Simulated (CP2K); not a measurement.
# GFN2-xTB run of SnH2BrCl (SMILES [Cl][SnH2][Br])

Aim: the vertical electron affinity of SnH2BrCl at GFN2-xTB, from 2 runs. 

The results are computed with CP2K 2026.2.

1 further run of the same task is left out (set aside as unsound or not needed).

### Step 1. The molecule

SnH2BrCl has 5 atoms, charge 0, and is taken as a singlet. As SMILES, `[Cl][SnH2][Br]`. The coordinates come from a PBE0-D4/def2-TZVP relaxation.

Bond lengths: Cl1–Sn2 2.319 Å, Sn2–Br3 2.465 Å, Sn2–H4 1.696 Å, Sn2–H5 1.696 Å. Angles: Cl1–Sn2–Br3 107.0°, Cl1–Sn2–H4 107.4°, Cl1–Sn2–H5 107.4°, Br3–Sn2–H4 108.3°, Br3–Sn2–H5 108.3°, H4–Sn2–H5 117.9°.

### Step 2. A single-point energy at GFN2-xTB

calc.inp

```
&GLOBAL
  PROJECT calc
  RUN_TYPE ENERGY
  PRINT_LEVEL MEDIUM
&END

&FORCE_EVAL
  METHOD QS
  &DFT
    ! Quickstep
    &QS
      METHOD XTB
      EPS_DEFAULT 1.0E-10
      &XTB
        GFN_TYPE TBLITE
        &TBLITE
          METHOD GFN2
        &END
        CHECK_ATOMIC_CHARGES F
      &END
    &END
    ! cluster boundary conditions
    &POISSON
      PERIODIC NONE
      POISSON_SOLVER ANALYTIC
    &END
    ! self-consistent field
    &SCF
      SCF_GUESS ATOMIC
      EPS_SCF 1.0E-07
      MAX_SCF 150
      ADDED_MOS 4
      &DIAGONALIZATION
        ALGORITHM STANDARD
      &END
      &MIXING
        METHOD DIRECT_P_MIXING
        ALPHA 0.4
      &END
    &END
    ! extra output
    &PRINT
      &MOMENTS
        PERIODIC F
        REFERENCE COM
        MAX_MOMENT 1
      &END
      &MO ON
        ENERGIES T
        OCCUPATION_NUMBERS T
        NDIGITS 6
        &EACH
          QS_SCF 0
        &END
        ADD_LAST NUMERIC
      &END
      &HIRSHFELD OFF
      &END
    &END
  &END
  &SUBSYS
    &CELL
      ABC 15.2 15 15
      PERIODIC NONE
    &END
    &COORD
      UNIT bohr
      Cl    -3.7849325     0.9794451    -1.4172946
      Sn     0.1417295     0.1481545     0.3403397
      Br     2.2941275    -2.8561321    -2.4940605
      H     -0.3530008    -1.3039110     3.1545198
      H      1.7963737     2.8931707     0.3380720
    &END
    &TOPOLOGY
      &CENTER_COORDINATES
      &END
    &END
  &END
&END
```

On the command line:

```
OMP_NUM_THREADS=1 cp2k.psmp calc.inp > calc.out
```

What it wrote:

```text
CP2K| version string:                                       CP2K version 2026.2
[...]
 GLOBAL| Method name                                                        CP2K
[...]
 GLOBAL| Run type                                                         ENERGY
[...]
                             - Atoms:                                          5
[...]
                             - Spherical basis functions:                     29
[...]
 Number of electrons:                                                         20
[...]
  *** SCF run converged in    32 steps ***
[...]
  Fermi energy:                                                -0.32917580991478
[...]
 TB_DIPOLE| Moment [Debye]          1.16159965       0.96669081       2.32693057
 TB_DIPOLE| Derivative [a.u.]       0.00000000       0.00000000       0.00000000
[...]
 ENERGY| Total FORCE_EVAL ( QS ) energy [hartree]            -11.823982765592939
[...]
```

Run time: 1.1 s. Hardware: 1 thread of Intel Xeon 6975P-C (Granite Rapids), shared host; peak memory 0.19 GiB.

### Step 3. The doublet anion

run.inp

```
&GLOBAL
  PROJECT_NAME run
  RUN_TYPE ENERGY
  PRINT_LEVEL MEDIUM
&END GLOBAL

&FORCE_EVAL
  METHOD Quickstep
  &DFT
    CHARGE -1
    MULTIPLICITY 2
    SPIN_POLARIZED T
    &QS
      METHOD XTB
      EPS_DEFAULT 1.0E-10
      &XTB
        GFN_TYPE TBLITE
        &TBLITE
          METHOD GFN2
        &END TBLITE
        CHECK_ATOMIC_CHARGES F
      &END XTB
    &END QS
    &POISSON
      PERIODIC NONE
      POISSON_SOLVER ANALYTIC
    &END POISSON
    # self-consistent field
    &SCF
      SCF_GUESS ATOMIC
      EPS_SCF 1.0E-07
      MAX_SCF 150
      ADDED_MOS 4
      &DIAGONALIZATION
        ALGORITHM STANDARD
      &END DIAGONALIZATION
      &MIXING
        METHOD DIRECT_P_MIXING
        ALPHA 0.4
      &END MIXING
    &END SCF
    # extra output
    &PRINT
      &MOMENTS
        PERIODIC F
        REFERENCE COM
        MAX_MOMENT 1
      &END MOMENTS
      &MO ON
        ENERGIES T
        OCCUPATION_NUMBERS T
        NDIGITS 6
        &EACH
          QS_SCF 0
        &END EACH
        ADD_LAST NUMERIC
      &END MO
      &HIRSHFELD OFF
      &END HIRSHFELD
    &END PRINT
  &END DFT
  &SUBSYS
    # box in angstrom
    &CELL
      ABC 15.2 15 15
      PERIODIC NONE
    &END CELL
    &COORD
      UNIT bohr
      Cl    -3.7849325     0.9794451    -1.4172946
      Sn     0.1417295     0.1481545     0.3403397
      Br     2.2941275    -2.8561321    -2.4940605
      H     -0.3530008    -1.3039110     3.1545198
      H      1.7963737     2.8931707     0.3380720
    &END COORD
    &TOPOLOGY
      &CENTER_COORDINATES
      &END CENTER_COORDINATES
    &END TOPOLOGY
  &END SUBSYS
&END FORCE_EVAL
```

On the command line:

```
OMP_NUM_THREADS=1 cp2k.psmp run.inp > run.out
```

What it wrote:

```text
CP2K| version string:                                       CP2K version 2026.2
[...]
 GLOBAL| Method name                                                        CP2K
[...]
 GLOBAL| Run type                                                         ENERGY
[...]
                             - Atoms:                                          5
[...]
                             - Spherical basis functions:                     29
[...]
 Number of electrons:                                                         11
[...]
  *** SCF run converged in    27 steps ***
[...]
  Fermi energy:                                                -0.11267232908630
[...]
 TB_DIPOLE| Moment [Debye]          2.10080909      -0.81664382       0.38616340
 TB_DIPOLE| Derivative [a.u.]       0.00000000       0.00000000       0.00000000
[...]
 ENERGY| Total FORCE_EVAL ( QS ) energy [hartree]            -12.033377217256431
[...]
```

Wall time 1.1 s (1 thread of Intel Xeon 6975P-C (Granite Rapids), shared host); peak memory 0.19 GiB.

### Step 4. Results

At GFN2-xTB:

| quantity | value |
| --- | --- |
| singlet SnH2BrCl: total energy | -11.82398 Eh |
| singlet SnH2BrCl: dipole moment (from atomic charges alone) | 2.77 D |
| singlet SnH2BrCl: HOMO energy | -11.76 eV |
| singlet SnH2BrCl: LUMO energy | -8.06 eV |
| singlet SnH2BrCl: HOMO–LUMO gap | 3.70 eV |
| doublet anion: total energy | -12.03338 Eh |
| doublet anion: HOMO energy (highest over α and β) | -3.38 eV |
| doublet anion: LUMO energy (lowest over α and β) | -2.75 eV |
| vertical electron affinity (to the doublet anion) | 5.698 eV |

**Reading.** At fixed nuclei the extra electron is bound by 5.70 eV (131 kcal/mol). A minimal valence basis can't be trusted even for the sign of an electron affinity. No empirical shift is applied, and without it xTB methods put this difference several eV too high. The dipole (singlet SnH2BrCl) comes from point charges on the atoms alone, without atomic dipoles, so it is partial.
